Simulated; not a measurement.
# LaYBr2O4 (element-swapped structure): how the settings move a single-point run

How sensitive is a single-point run of LaYBr2O4 (element-swapped structure) to its settings? A reference run comes first, then four runs with altered input.

Method: reference: DFT PBE, plane waves, PAW, scalar-relativistic, no spin polarisation.

**1. The system as given**

It takes space group P4/mmm (No. 123, tetragonal). Conventional cell: a = 3.889 Å, b = 3.889 Å, c = 9.194 Å, α = 90.00°, β = 90.00°, γ = 90.00°. Around La (site symmetry 4/mmm) lie 8 Br at 3.46 Å and 8 O at 3.76 Å and 4 La at 3.89 Å. Y (site symmetry 4/mmm) is surrounded by 8 O at 2.38 Å. O (site symmetry 2mm) is surrounded by 2 Br at 2.24 Å and 2 Y at 2.38 Å. Around Br (site symmetry 4mm) lie 4 O at 2.24 Å.

Coordinates:

```cif
data_structure
_symmetry_space_group_name_H-M 'P 1'
_symmetry_Int_Tables_number 1
_cell_length_a 3.8893
_cell_length_b 3.8893
_cell_length_c 9.1943
_cell_angle_alpha 90.000
_cell_angle_beta 90.000
_cell_angle_gamma 90.000
_cell_volume 139.08
loop_
_atom_site_label
_atom_site_type_symbol
_atom_site_fract_x
_atom_site_fract_y
_atom_site_fract_z
_atom_site_occupancy
La1 La 0.00000 0.00000 0.50000 1
Y1 Y 0.00000 0.00000 0.00000 1
O1 O 0.50000 0.00000 0.85000 1
O2 O 0.00000 0.50000 0.85000 1
O3 O 0.50000 0.00000 0.15000 1
O4 O 0.00000 0.50000 0.15000 1
Br1 Br 0.50000 0.50000 0.72800 1
Br2 Br 0.50000 0.50000 0.27200 1
```

**2. The reference run**

Input file input.yaml:

```yaml
crystal:
  lattice:
    - [3.889284, 0.0, 0.0]
    - [0.0, 3.889284, 0.0]
    - [0.0, 0.0, 9.194317]
  atoms:
    - { symbol: La, position: [0.0, 0.0, 0.5] }
    - { symbol: "Y", position: [0.0, 0.0, 0.0] }
    - { symbol: O, position: [0.5, 0.0, 0.85] }
    - { symbol: O, position: [0.0, 0.5, 0.85] }
    - { symbol: O, position: [0.5, 0.0, 0.15] }
    - { symbol: O, position: [0.0, 0.5, 0.15] }
    - { symbol: Br, position: [0.5, 0.5, 0.728] }
    - { symbol: Br, position: [0.5, 0.5, 0.272] }
  symmetry: { tolerance: 0.0003 }
kpoints:
  mp_grid: { grid: [5, 5, 2], shift: [0, 0, 0] }
magnetization:
  spin_polarized: false
scf:
  occupations: { method: fermi_dirac }
hamiltonian:
  pseudopotentials: { kind: paw }
  xc: pbe
basis:
  ecutwfc: 420
output:
  forces: true
  stress: true
  eigenvalues: true
  write_density: true
  write_potential: true
  elf: true
  volumetric_format: npy
```

Launch:

```bash
$ dft run input.yaml --threads 1 --pin off --max-ram 2560MiB --backend cpu --events-out ev --progress --plain --runs-dir out
```

Standard output, cut to the lines that bear on the results:

```text
Warning: RAYON_NUM_THREADS=1 ignored (pool sized by the plan → 1); use --threads N
[...]
Pseudopotentials: kind: paw
Pseudopotential: La, paw, valence charge 11, recommended cutoff 420 eV (normal), La.paw
Pseudopotential: Y, paw, valence charge 11, recommended cutoff 420 eV (normal), Y.paw
Pseudopotential: O, paw, valence charge 6, recommended cutoff 420 eV (normal), O.paw
Pseudopotential: Br, paw, valence charge 7, recommended cutoff 420 eV (normal), Br.paw
Functional definition: PBE
[...]
Crystal: 8 atoms, lattice volume = 139.078 Å³
Basis set: ecut = 420 eV, 2719 PW (Γ), exchange–correlation on 54×54×128 points (8 copies of the dense FFT grid, shifted against one another)
Bands: 38, of which v1, the nominal top of the filled ones, is band 30 counted from 1 (29 counted from 0)
Symmetry: 16 space group operations
Space group: P4/mmm (ITA 123), of the structure as read, at distance tolerance 1.6e-3 Å
k-points: 12 of 50
[...]
SCF iter   1: F=—  HF=-17930.828985 eV  |F-HF|=—  |Δ(HF+E_count)|=         —  Δρ=1.01e-2  dr2=2.39e-1  ethr=1.77e-3  ⟨swp⟩=6.2  Hψ=1773  notcnv=0
[...]
SCF iter   9: F=-17930.797222 eV  HF=-17930.797222 eV  |F-HF|=3.84e-9  |Δ(HF+E_count)|=   1.25e-7  Δρ=1.73e-6  dr2=7.59e-9  ethr=1.67e-10  ⟨swp⟩=9.5  Hψ=3380  notcnv=0
[...]
SCF converged after 9 iterations
Free energy (F): -17930.797222 eV
[...]
E sigma→0 (E₀):  -17930.635381 eV
Entropy (-TS):   -0.323682 eV (-40.460 meV/atom)
Fermi energy:    8.735673 eV
[...]
--- Forces (eV/Å), atoms counted from 1 ---
  atom   1  La     0.00000000    -0.00000000     0.00000000
  atom   2  Y     -0.00000000     0.00000000     0.00000000
  atom   3  O      0.00000000     0.00000000     0.67167933
  atom   4  O      0.00000000     0.00000000     0.67167933
  atom   5  O      0.00000000     0.00000000    -0.67167933
  atom   6  O     -0.00000000     0.00000000    -0.67167933
  atom   7  Br     0.00000000    -0.00000000    -2.15832598
  atom   8  Br    -0.00000000     0.00000000     2.15832598
[...]
--- Stress (GPa, compression-positive) ---
        6.893674      -0.000000      -0.000000
       -0.000000       6.893674      -0.000000
       -0.000000      -0.000000      -7.991733
  P = ⅓ Tr σ = 1.9319 GPa (19.319 kbar)
--- Band table (eV; the first three rows and the last of 12) ---
[...]
```

It took 3.4 s on 1 thread of Intel Xeon Platinum 8559C (Emerald Rapids), shared host; peak memory 0.48 GiB.

**3. Changed: spin_polarized true, eigensolver.kind davidson, basis.precision f64**

input.yaml: that of step 2 with these lines changed.

```diff
@@ -18,5 +18,6 @@
 magnetization:
-  spin_polarized: false
+  spin_polarized: true
 scf:
   occupations: { method: fermi_dirac }
+  eigensolver: { kind: davidson }
 hamiltonian:
@@ -26,2 +27,3 @@
   ecutwfc: 420
+  precision: f64
 output:
```

Launch:

```bash
$ dft run input.yaml --threads 1 --pin off --max-ram 2560MiB --backend cpu --events-out ev --progress --plain --runs-dir out
```

Standard output:

```text
Warning: RAYON_NUM_THREADS=1 ignored (pool sized by the plan → 1); use --threads N
band count auto-derived: 39 (N_el = 60.0; filled up to band 30; 38 by the electrons, moments and atoms)
Engine: dft, x86_64-unknown-linux-gnu
[... 6 set-up lines as earlier in the session ...]
  parameter kappa = 0.804
  parameter beta = 0.06672455060314922
  exchange = pbe_x(kappa = kappa, mu = beta*pi^2/3)
  correlation = pbe_c(beta = beta)
Crystal: 8 atoms, lattice volume = 139.078 Å³
Basis set: ecut = 420 eV, 2719 PW (Γ), exchange–correlation on 54×54×128 points (8 copies of the dense FFT grid, shifted against one another)
Bands: 39, of which v1, the nominal top of the filled ones, is band 30 counted from 1 (29 counted from 0)
[... 2 set-up lines as earlier in the session ...]
k-points: 12 of 50
Non-local potential: La, projectors of the file, l = 0: 3, l = 1: 2, l = 2: 2, l = 3: 3
Non-local potential: Y, projectors of the file, l = 0: 3, l = 1: 2, l = 2: 2, l = 3: 1
Non-local potential: O, projectors of the file, l = 0: 2, l = 1: 2, l = 2: 1
Non-local potential: Br, projectors of the file, l = 0: 2, l = 1: 2, l = 2: 2
PAW form: soft (Blöchl's): semilocal exchange-correlation on the pseudo side does not see the compensation charge
PAW one-centre angular grid: La, 590 points (default); XC on 64 Gauss nodes
PAW one-centre angular grid: Y, 590 points (default); XC on 64 Gauss nodes
PAW one-centre angular grid: O, 110 points (default); XC on 64 Gauss nodes
PAW one-centre angular grid: Br, 110 points (default); XC on 64 Gauss nodes
Initial density: superposition of atomic densities (chi_scale 0.1, normalization cell, long waves kept (reshape's long-wave potential 0.86 eV rms))
Initial wavefunctions: pseudopotential atomic-orbital guess
Functional: x = pbe(κ = 0.804, μ = 0.2195149727645171), c = pbe(β = 0.06672455060314922)
SCF iter   1: F=—  HF=-18001.287717 eV  |F-HF|=—  |Δ(HF+E_count)|=         —  Δρ=4.49e-1 (↑4.49e-1 ↓4.49e-1)  dr2=2.99e3  dr2_m=0.00e0  M=0.000 μB ∫|m|=0.000 μB  β_m=0.30  ethr=1.00e-1  ⟨swp⟩=3.3  Hψ=1278  notcnv=0
preconditioner: auto → Kerker (q_TF=auto, 2.372 Å⁻¹)  [metal: Δε(μ)=0.100 eV  Ē_g=9.601 eV  σ=0.100 eV  W_gap=0.24  n_scr=30 (ndim 8)  ℏωp=23.6 eV  f_vac=0.000  D(μ)=6.08/eV (n_scr^D=56)]
spin=Collinear: Kerker preconditioning applied to the charge; magnetization (m = ρ↑ − ρ↓) channel mixes plain (no charge-response kernel on spin).
SCF iter   2: F=—  HF=-17981.826356 eV  |F-HF|=—  |Δ(HF+E_count)|=    1.95e1  Δρ=1.49e-1 (↑1.49e-1 ↓1.49e-1)  dr2=1.30e2  dr2_m=0.00e0  M=0.000 μB ∫|m|=0.000 μB  β_m=0.27  ethr=1.00e-1  ⟨swp⟩=6.9  Hψ=1817  notcnv=0
SCF iter   3: F=—  HF=-17958.729874 eV  |F-HF|=—  |Δ(HF+E_count)|=    2.31e1  Δρ=1.00e-1 (↑1.00e-1 ↓1.00e-1)  dr2=6.32e1  dr2_m=0.00e0  M=0.000 μB ∫|m|=0.000 μB  β_m=0.63  ethr=1.00e-1  ⟨swp⟩=2.2  Hψ=939  notcnv=0
SCF iter   4: F=—  HF=-17935.262364 eV  |F-HF|=—  |Δ(HF+E_count)|=    2.35e1  Δρ=3.71e-2 (↑3.71e-2 ↓3.71e-2)  dr2=9.23e0  dr2_m=0.00e0  M=0.000 μB ∫|m|=0.000 μB  β_m=0.82  ethr=1.00e-1  ⟨swp⟩=4.1  Hψ=1070  notcnv=0  defer=1
iter 5 solved again at ethr=1.30e-3 eV; its pass at ethr=1.54e-2 eV (dr2=7.79e-1 eV) is discarded
SCF iter   5: F=—  HF=-17926.910618 eV  |F-HF|=—  |Δ(HF+E_count)|=    8.35e0  Δρ=5.38e-2 (↑5.38e-2 ↓5.33e-2)  dr2=3.47e0  dr2_m=3.55e0  M=6.982 μB ∫|m|=6.987 μB  ethr=1.30e-3  ⟨swp⟩=7.2  Hψ=2452  notcnv=0  defer=25
Mixer restart at iter 5: flushing history
eigensolver tolerance schedule: the retry pair's looser diagonalisation over-reported the residual by 0.10 of it (diagonalisation noise at 0.11 of the residual, at the tolerance the schedule requests for it); recorded, not acted on — ethr = c·dr2/N_el stays at c = 1.0e-1
SCF iter   6: F=—  HF=-17930.574914 eV  |F-HF|=—  |Δ(HF+E_count)|=         —  Δρ=2.12e-2 (↑2.12e-2 ↓1.77e-2)  dr2=5.81e-1  dr2_m=3.67e-1  M=4.297 μB ∫|m|=4.379 μB  β_m=0.82  ethr=1.30e-3  ⟨swp⟩=6.6  Hψ=2810  notcnv=0  defer=2
SCF iter   7: F=—  HF=-17930.825190 eV  |F-HF|=—  |Δ(HF+E_count)|=   2.50e-1  Δρ=1.21e-2 (↑1.21e-2 ↓7.02e-3)  dr2=1.06e0  dr2_m=4.52e-2  M=3.854 μB ∫|m|=3.951 μB  β_m=0.82  ethr=9.69e-4  ⟨swp⟩=7.3  Hψ=3018  notcnv=0  defer=11
SCF iter   8: F=—  HF=-17930.815263 eV  |F-HF|=—  |Δ(HF+E_count)|=   9.93e-3  Δρ=7.88e-3 (↑5.81e-3 ↓7.88e-3)  dr2=2.20e-1  dr2_m=1.67e-2  M=3.674 μB ∫|m|=3.767 μB  β_m=0.80  ethr=9.69e-4  ⟨swp⟩=5.8  Hψ=2558  notcnv=0  defer=1
SCF iter   9: F=—  HF=-17930.811195 eV  |F-HF|=—  |Δ(HF+E_count)|=   4.07e-3  Δρ=2.98e-3 (↑2.98e-3 ↓2.86e-3)  dr2=2.52e-2  dr2_m=8.63e-3  M=3.449 μB ∫|m|=3.531 μB  β_m=0.90  ethr=3.67e-4  ⟨swp⟩=5.3  Hψ=2166  notcnv=0  defer=1
SCF iter  10: F=—  HF=-17930.830864 eV  |F-HF|=—  |Δ(HF+E_count)|=   1.97e-2  Δρ=2.22e-3 (↑1.50e-3 ↓2.22e-3)  dr2=1.64e-2  dr2_m=3.64e-3  M=3.209 μB ∫|m|=3.284 μB  β_m=0.86  ethr=4.20e-5  ⟨swp⟩=5.8  Hψ=2652  notcnv=0  defer=1
SCF iter  11: F=—  HF=-17930.841339 eV  |F-HF|=—  |Δ(HF+E_count)|=   1.05e-2  Δρ=1.14e-3 (↑1.14e-3 ↓8.29e-4)  dr2=8.39e-4  dr2_m=1.15e-3  M=2.971 μB ∫|m|=3.037 μB  β_m=0.93  ethr=2.73e-5  ⟨swp⟩=5.3  Hψ=2358  notcnv=0
SCF iter  12: F=—  HF=-17930.846725 eV  |F-HF|=—  |Δ(HF+E_count)|=   5.39e-3  Δρ=7.41e-4 (↑4.32e-4 ↓7.41e-4)  dr2=3.48e-3  dr2_m=2.15e-4  M=2.788 μB ∫|m|=2.846 μB  β_m=0.93  ethr=1.40e-6  ⟨swp⟩=6.2  Hψ=3284  notcnv=0
SCF iter  13: F=—  HF=-17930.847125 eV  |F-HF|=—  |Δ(HF+E_count)|=   3.99e-4  Δρ=2.49e-4 (↑1.43e-4 ↓2.49e-4)  dr2=3.89e-4  dr2_m=3.36e-5  M=2.710 μB ∫|m|=2.766 μB  β_m=0.96  ethr=1.40e-6  ⟨swp⟩=6.0  Hψ=2478  notcnv=0
SCF iter  14: F=—  HF=-17930.847174 eV  |F-HF|=—  |Δ(HF+E_count)|=   4.93e-5  Δρ=8.76e-5 (↑6.11e-5 ↓8.76e-5)  dr2=3.13e-5  dr2_m=5.76e-6  M=2.689 μB ∫|m|=2.745 μB  β_m=0.98  ethr=6.48e-7  ⟨swp⟩=3.5  Hψ=1859  notcnv=0
SCF iter  15: F=—  HF=-17930.847187 eV  |F-HF|=—  |Δ(HF+E_count)|=   1.27e-5  Δρ=3.75e-5 (↑3.75e-5 ↓1.74e-5)  dr2=7.86e-6  dr2_m=6.15e-7  M=2.675 μB ∫|m|=2.730 μB  β_m=0.99  ethr=5.21e-8  ⟨swp⟩=6.0  Hψ=2779  notcnv=0
SCF iter  16: F=—  HF=-17930.847187 eV  |F-HF|=—  |Δ(HF+E_count)|=   4.34e-7  Δρ=1.85e-5 (↑1.85e-5 ↓8.90e-6)  dr2=1.43e-6  dr2_m=1.35e-7  M=2.672 μB ∫|m|=2.727 μB  β_m=0.99  ethr=1.31e-8  ⟨swp⟩=4.6  Hψ=1944  notcnv=0  defer=2
SCF iter  17: F=—  HF=-17930.847188 eV  |F-HF|=—  |Δ(HF+E_count)|=   6.44e-7  Δρ=6.62e-6 (↑4.89e-6 ↓6.62e-6)  dr2=2.98e-7  dr2_m=2.12e-8  M=2.672 μB ∫|m|=2.727 μB  β_m=0.99  ethr=2.39e-9  ⟨swp⟩=6.1  Hψ=2367  notcnv=0
SCF iter  18: F=—  HF=-17930.847188 eV  |F-HF|=—  |Δ(HF+E_count)|=   1.53e-7  Δρ=2.65e-6 (↑2.04e-6 ↓2.65e-6)  dr2=2.89e-8  dr2_m=4.08e-9  M=2.673 μB ∫|m|=2.727 μB  β_m=1.00  ethr=4.96e-10  ⟨swp⟩=5.8  Hψ=2251  notcnv=0
SCF iter  19: F=-17930.847188 eV  HF=-17930.847188 eV  |F-HF|=1.66e-9  |Δ(HF+E_count)|=   2.33e-8  Δρ=1.15e-6 (↑1.15e-6 ↓9.74e-7)  dr2=3.43e-9  dr2_m=9.22e-10  M=2.673 μB ∫|m|=2.727 μB  ethr=4.82e-11  ⟨swp⟩=5.7  Hψ=2453  notcnv=0
SCF 1 converged in 19 iterations: F = -17930.847188 eV  dr2 = 3.43e-9
  Residual-converged pass: ⟨swp⟩=6.9  Hψ=4522  notcnv=0  max |occ|·‖R‖ = 1.1e-8 eV (tolerance 1.0e-8 eV)  dr2=3.29e-9  dr2_m=9.49e-10  dr2_onsite=2.68e-10  max |Δocc| = 2.3e-7
SCF converged after 19 iterations
Magnetization: 2.6725 μB (31.3363 up, 28.6637 down)
Absolute magnetization: 2.7251 μB (∫|ρ↑−ρ↓|, with the PAW one-centre terms)
Spin contamination: 0.0384 ħ² per cell (⟨S²⟩ above its minimum at these occupations)
Per-site moments (μB) at R_I (Å): [(0.17371404394010445, 1.4264245606542632), (-0.0024423069375147165, 0.9834194199098525), (0.3895610020795378, 0.9260471914987055), (0.38956100207953825, 0.9260471914987055), (0.3895610020795378, 0.9260471914987055), (0.3895610020795383, 0.9260471914987055), (0.1964369610765157, 0.9260471914987055), (0.19643696107651565, 0.9260471914987055)]
Free energy (F): -17930.847188 eV
Harris-Foulkes:  -17930.847188 eV  (|F-HF|=1.66e-9)
Internal energy: -17930.633530 eV  (E = F + TS)
E sigma→0 (E₀):  -17930.740359 eV
Entropy (-TS):   -0.213658 eV (-26.707 meV/atom)
Fermi energy:    8.775646 eV
--- Per-component energies (eV) ---
  E_band       = -143.666734
  E_kinetic    = 1451.066806
  E_local      = -3303.749881  (includes V_loc(G=0)·N_el)
  E_nonlocal   = 481.545286
  E_hartree    = 1216.574897
  E_xc         = -1130.731849
  E_vxc        = -923.251770  (∫ρ·V_xc dr)
  E_paw        = -13367.353919  (= ΣΔE_a)
  E_vpaw       = -282.434011  (= ΣTr[D̂ρ^β])
  E_aug_tail   = 0.009379  (compensation charges beyond the density's cutoff)
  E_ewald      = -3277.994250
  E_smearing   = -0.213658  (= −TS)
  E_closure    = -0.000000  (closes the sum)
  Σ components = -17930.847188   (vs F -17930.847188, Δ=0.00e0)
--- Forces (eV/Å), atoms counted from 1 ---
  atom   1  La     0.00000000    -0.00000000     0.00000000
  atom   2  Y     -0.00000000     0.00000000     0.00000000
  atom   3  O     -0.00000000     0.00000000     0.72267652
  atom   4  O     -0.00000000     0.00000000     0.72267652
  atom   5  O      0.00000000     0.00000000    -0.72267652
  atom   6  O      0.00000000     0.00000000    -0.72267652
  atom   7  Br    -0.00000000     0.00000000    -2.44847141
  atom   8  Br     0.00000000     0.00000000     2.44847141
  max |Σ_I F_I| component: 1.10e-29 eV/Å
--- Stress (GPa, compression-positive) ---
        7.224698      -0.000000      -0.000000
       -0.000000       7.224698       0.000000
       -0.000000       0.000000      -6.815464
  P = ⅓ Tr σ = 2.5446 GPa (25.446 kbar)
--- Band table (eV; the first three rows and the last of 24) ---
  k-point 0 ↑: bands = ["-31.7447", "-24.8578", "-12.3939", "-11.7464", "-11.7464", "-10.4191", "-9.7154", "-8.4617", "-8.2378", "-8.2378", "-8.2230", "-7.9028", "-6.0309", "-5.5124", "2.6599", "2.6599", "2.8233", "2.8233", "4.0918", "5.0524", "5.1957", "5.4836", "6.4513", "6.4513", "6.8544", "6.8600", "7.3206", "7.3206", "8.3341", "8.4493", "8.4493", "8.5125", "8.5125", "9.4710", "9.7915", "9.9272", "9.9356", "9.9356", "9.9598"]
  k-point 1 ↑: bands = ["-31.7447", "-24.8578", "-12.3908", "-11.7464", "-11.7464", "-10.4726", "-9.6069", "-8.5486", "-8.2378", "-8.2378", "-8.2229", "-7.9029", "-5.8529", "-5.6647", "2.7007", "2.7007", "2.7803", "2.7803", "4.2336", "4.8411", "5.2258", "5.6007", "6.4527", "6.4527", "6.7207", "6.7383", "7.3260", "7.3260", "8.3094", "8.3094", "8.4686", "8.6562", "8.6562", "9.5364", "9.7680", "9.9214", "9.9332", "9.9332", "9.9597"]
  k-point 2 ↑: bands = ["-31.7404", "-24.8435", "-12.2834", "-12.0283", "-11.7407", "-10.0869", "-9.6442", "-8.4710", "-8.4660", "-8.2189", "-8.2057", "-8.0321", "-6.0737", "-5.7670", "2.4908", "2.8188", "2.8205", "2.8862", "4.2365", "5.0801", "5.2620", "5.8422", "6.2065", "6.2197", "6.8855", "7.0997", "7.1044", "7.4614", "7.6888", "8.3450", "8.5290", "8.8503", "8.9820", "9.8087", "9.8585", "9.9066", "9.9639", "9.9668", "10.0081"]
  k-point 11 ↓: bands = ["-31.7255", "-24.7014", "-12.2409", "-12.2278", "-11.8420", "-8.6801", "-8.5752", "-8.3658", "-8.2463", "-8.0470", "-7.9126", "-7.4965", "-6.8514", "-6.7471", "2.7964", "2.8558", "3.7063", "4.1103", "4.1932", "4.2327", "4.8488", "5.7634", "7.5755", "7.5965", "7.6670", "8.1608", "8.2721", "8.5691", "8.5752", "9.0706", "9.2023", "9.5142", "9.8589", "9.8652", "10.0710", "10.0888", "10.0902", "10.1328", "10.2785"]
```

It took 12 s on 1 thread of Intel Xeon Platinum 8559C (Emerald Rapids), shared host; peak memory 0.51 GiB.

Changing the spin polarisation, solver and arithmetic precision moves the energy by -6.2 meV/atom, and the pressure goes from 1.9 to 2.5 GPa, the absolute moment goes from 0.00 to 2.73 μB and the largest force goes from 2.16 to 2.45 eV/Å. The runs ended in different states; this one is the lower. Cost: 19 SCF cycles against 9, 12 s against 3.4 s.

**4. Changing settings: dr2_threshold 1.0e-09, dispersion d3bj**

input.yaml: that of step 2 with these lines changed.

```diff
@@ -21,2 +21,3 @@
   occupations: { method: fermi_dirac }
+  convergence: { dr2_threshold: 1.0e-09 }
 hamiltonian:
@@ -24,2 +25,3 @@
   xc: pbe
+  dispersion: d3bj
 basis:
@@ -30,5 +32 @@
   eigenvalues: true
-  write_density: true
-  write_potential: true
-  elf: true
-  volumetric_format: npy
```

Launch:

```bash
$ dft run input.yaml --threads 1 --pin off --max-ram 2560MiB --backend cpu --events-out ev --progress --plain --runs-dir out
```

Standard output, cut to the lines that bear on the results:

```text
Warning: output.stress: scf.convergence.dr2_threshold = 1e-9 eV is looser than the 8e-10 eV advised for a printed stress (1e-10 eV for each atom of the cell: 8). What an SCF threshold leaves in a stress goes as its square root, and in the free energy as the threshold itself, and one [...]
Warning: RAYON_NUM_THREADS=1 ignored (pool sized by the plan → 1); use --threads N
[...]
[... 6 set-up lines as earlier in the session ...]
[...]
Crystal: 8 atoms, lattice volume = 139.078 Å³
Basis set: ecut = 420 eV, 2719 PW (Γ), exchange–correlation on 54×54×128 points (8 copies of the dense FFT grid, shifted against one another)
[...]
SCF iter  10: F=-17932.643398 eV  HF=-17932.643398 eV  |F-HF|=3.35e-10  |Δ(HF+E_count)|=   5.09e-9  Δρ=4.13e-7  dr2=3.00e-10  ethr=1.67e-12  ⟨swp⟩=5.4  Hψ=1915  notcnv=0
[...]
SCF converged after 10 iterations
Free energy (F): -17932.643398 eV
[...]
E sigma→0 (E₀):  -17932.481557 eV
Entropy (-TS):   -0.323682 eV (-40.460 meV/atom)
Fermi energy:    8.735672 eV
[...]
--- Forces (eV/Å), atoms counted from 1 ---
  atom   1  La     0.00000000     0.00000000     0.00000000
  atom   2  Y     -0.00000000     0.00000000     0.00000000
  atom   3  O     -0.00000000     0.00000000     0.67685413
  atom   4  O     -0.00000000     0.00000000     0.67685413
  atom   5  O      0.00000000     0.00000000    -0.67685413
  atom   6  O      0.00000000     0.00000000    -0.67685413
  atom   7  Br     0.00000000     0.00000000    -2.13939171
  atom   8  Br    -0.00000000     0.00000000     2.13939171
[...]
--- Stress (GPa, compression-positive) ---
        4.776606      -0.000000      -0.000000
       -0.000000       4.776606      -0.000000
       -0.000000      -0.000000     -10.060413
  P = ⅓ Tr σ = -0.1691 GPa (-1.691 kbar)
--- Band table (eV; the first three rows and the last of 12) ---
[...]
```

Wall time 3.1 s (1 thread of Intel Xeon Platinum 8559C (Emerald Rapids), shared host); peak memory 0.49 GiB.

The energy moves by -230.8 meV/atom, nearly all of it the dispersion term itself (-230.8 meV/atom); that offset belongs to the model and is no gain or loss of stability; the pressure goes from 1.9 to -0.2 GPa.

(Part 1 of 2 ends here.)
